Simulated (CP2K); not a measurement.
**InF2 (SMILES [F][In][F]) at GFN2-xTB**

What is the vertical electron affinity of InF2 at GFN2-xTB? 

Program for the calculation: CP2K 2026.2.

3 further runs of the same task are left out: 3 set aside as unsound or not needed.

### 1 The structure to begin with

The species is InF2 (3 atoms), meant as a doublet with charge 0. As SMILES, `[F][In][F]`. The shape comes from GFN2-xTB, which is rough for such elements, and wasn't checked as a minimum.

Bond lengths: F1–In2 2.126 Å, In2–F3 2.121 Å. Angles: F1–In2–F3 127.8°.

### 2 The energy at GFN2-xTB

qs.inp

```
&GLOBAL
    PROJECT_NAME qs
    RUN_TYPE ENERGY
    PRINT_LEVEL MEDIUM
&END GLOBAL
&FORCE_EVAL
    METHOD QS
    &DFT
        MULTIPLICITY 2
        SPIN_POLARIZED T
        &QS
            METHOD XTB
            EPS_DEFAULT 1.0E-10
            &XTB
                GFN_TYPE TBLITE
                &TBLITE
                    METHOD GFN2
                &END TBLITE
                CHECK_ATOMIC_CHARGES F
            &END XTB
        &END QS
        &POISSON
            PERIODIC NONE
            POISSON_SOLVER ANALYTIC
        &END POISSON
        &SCF
            SCF_GUESS ATOMIC
            EPS_SCF 1.0E-07
            MAX_SCF 150
            ADDED_MOS 8
            &DIAGONALIZATION
                ALGORITHM STANDARD
            &END DIAGONALIZATION
            &MIXING
                METHOD DIRECT_P_MIXING
                ALPHA 0.4
            &END MIXING
        &END SCF
        &PRINT
            &MOMENTS
                PERIODIC F
                REFERENCE COM
                MAX_MOMENT 1
            &END MOMENTS
            &MO ON
                ENERGIES T
                OCCUPATION_NUMBERS T
                NDIGITS 6
                &EACH
                    QS_SCF 0
                &END EACH
                ADD_LAST NUMERIC
            &END MO
            &HIRSHFELD OFF
            &END HIRSHFELD
        &END PRINT
    &END DFT
    &SUBSYS
        &CELL
            ABC 17.3 19.5 17
            PERIODIC NONE
        &END CELL
        &COORD
            UNIT bohr
            F      1.5303191     3.1096955     1.1555297
            In    -0.9829221     0.4350527    -0.4797259
            F     -0.5473781    -3.5447483    -0.6758039
        &END COORD
        &TOPOLOGY
            &CENTER_COORDINATES
            &END CENTER_COORDINATES
        &END TOPOLOGY
    &END SUBSYS
&END FORCE_EVAL
```

The run is started by

```bash
OMP_NUM_THREADS=1 cp2k.psmp qs.inp > qs.out
```

Output:

```text
CP2K| version string:                                       CP2K version 2026.2
[...]
 GLOBAL| Method name                                                        CP2K
[...]
 GLOBAL| Run type                                                         ENERGY
[...]
                             - Atoms:                                          3
[...]
                             - Spherical basis functions:                     17
[...]
 Number of electrons:                                                          9
[...]
  *** SCF run converged in    17 steps ***
[...]
  Fermi energy:                                                -0.45022996948679
[...]
 TB_DIPOLE| Moment [Debye]         -2.00284624       0.88742705      -0.97740223
 TB_DIPOLE| Derivative [a.u.]       0.00000000       0.00000000       0.00000000
[...]
 ENERGY| Total FORCE_EVAL ( QS ) energy [hartree]            -10.764967914265359
[...]
```

Wall time 0.92 s (1 thread of Intel Xeon 6975P-C (Granite Rapids), shared host); peak memory 0.19 GiB.

### 3 The singlet anion at the same level

calc.inp

```
&GLOBAL
   PROJECT calc
   RUN_TYPE ENERGY
   PRINT_LEVEL MEDIUM
&END GLOBAL

&FORCE_EVAL
   METHOD QUICKSTEP
   &DFT
      CHARGE -1
      &QS
         METHOD XTB
         EPS_DEFAULT 1.0E-10
         &XTB
            GFN_TYPE TBLITE
            &TBLITE
               METHOD GFN2
            &END TBLITE
            CHECK_ATOMIC_CHARGES F
         &END XTB
      &END QS
      &POISSON
         PERIODIC NONE
         POISSON_SOLVER ANALYTIC
      &END POISSON
      &SCF
         SCF_GUESS ATOMIC
         EPS_SCF 1.0E-07
         MAX_SCF 150
         ADDED_MOS 8
         &DIAGONALIZATION
            ALGORITHM STANDARD
         &END DIAGONALIZATION
         &MIXING
            METHOD DIRECT_P_MIXING
            ALPHA 0.4
         &END MIXING
         &SMEAR ON
            METHOD FERMI_DIRAC
            ELECTRONIC_TEMPERATURE [K] 300
         &END SMEAR
      &END SCF
      &PRINT
         &MOMENTS
            PERIODIC F
            REFERENCE COM
            MAX_MOMENT 1
         &END MOMENTS
         &MO ON
            ENERGIES T
            OCCUPATION_NUMBERS T
            NDIGITS 6
            &EACH
               QS_SCF 0
            &END EACH
            ADD_LAST NUMERIC
         &END MO
         &HIRSHFELD OFF
         &END HIRSHFELD
      &END PRINT
   &END DFT
   &SUBSYS
      &CELL
         ABC 17.3 19.5 17
         PERIODIC NONE
      &END CELL
      &COORD
         UNIT bohr
         F      1.5303191     3.1096955     1.1555297
         In    -0.9829221     0.4350527    -0.4797259
         F     -0.5473781    -3.5447483    -0.6758039
      &END COORD
      &TOPOLOGY
         &CENTER_COORDINATES
         &END CENTER_COORDINATES
      &END TOPOLOGY
   &END SUBSYS
&END FORCE_EVAL
```

The run is started by

```bash
OMP_NUM_THREADS=1 cp2k.psmp calc.inp > calc.out
```

Output:

```text
CP2K| version string:                                       CP2K version 2026.2
[...]
 GLOBAL| Method name                                                        CP2K
[...]
 GLOBAL| Run type                                                         ENERGY
[...]
                             - Atoms:                                          3
[...]
                             - Spherical basis functions:                     17
[...]
 Number of electrons:                                                         18
[...]
  *** SCF run converged in    10 steps ***
[...]
  Fermi energy:                                                 0.01719681228088
[...]
 TB_DIPOLE| Moment [Debye]         -3.35140740       1.46978035      -1.63714610
 TB_DIPOLE| Derivative [a.u.]       0.00000000       0.00000000       0.00000000
[...]
 ENERGY| Total FORCE_EVAL ( QS ) energy [hartree]            -11.063980806021815
[...]
```

Wall time 0.89 s (1 thread of Intel Xeon 6975P-C (Granite Rapids), shared host); peak memory 0.18 GiB.

### 4 Outcome

At GFN2-xTB:

| quantity | value |
| --- | --- |
| doublet InF2: total energy | -10.76497 Eh |
| doublet InF2: dipole moment (from atomic charges alone) | 2.40 D |
| doublet InF2: HOMO energy (highest over α and β) | -12.49 eV |
| doublet InF2: LUMO energy (lowest over α and β) | -12.01 eV |
| singlet anion: total energy | -11.06398 Eh |
| singlet anion: HOMO energy | -4.28 eV |
| singlet anion: LUMO energy | 1.36 eV |
| singlet anion: HOMO–LUMO gap | 5.65 eV |
| vertical electron affinity (to the singlet anion) | 8.137 eV |

**Reading.** At fixed nuclei the extra electron is bound by 8.14 eV (188 kcal/mol). A minimal valence basis can't be trusted even for the sign of an electron affinity. xTB total energies overstate such differences by several eV unless an empirical shift is taken off; none is applied here. The dipole (doublet InF2) comes from point charges on the atoms alone, without atomic dipoles, so it is partial.
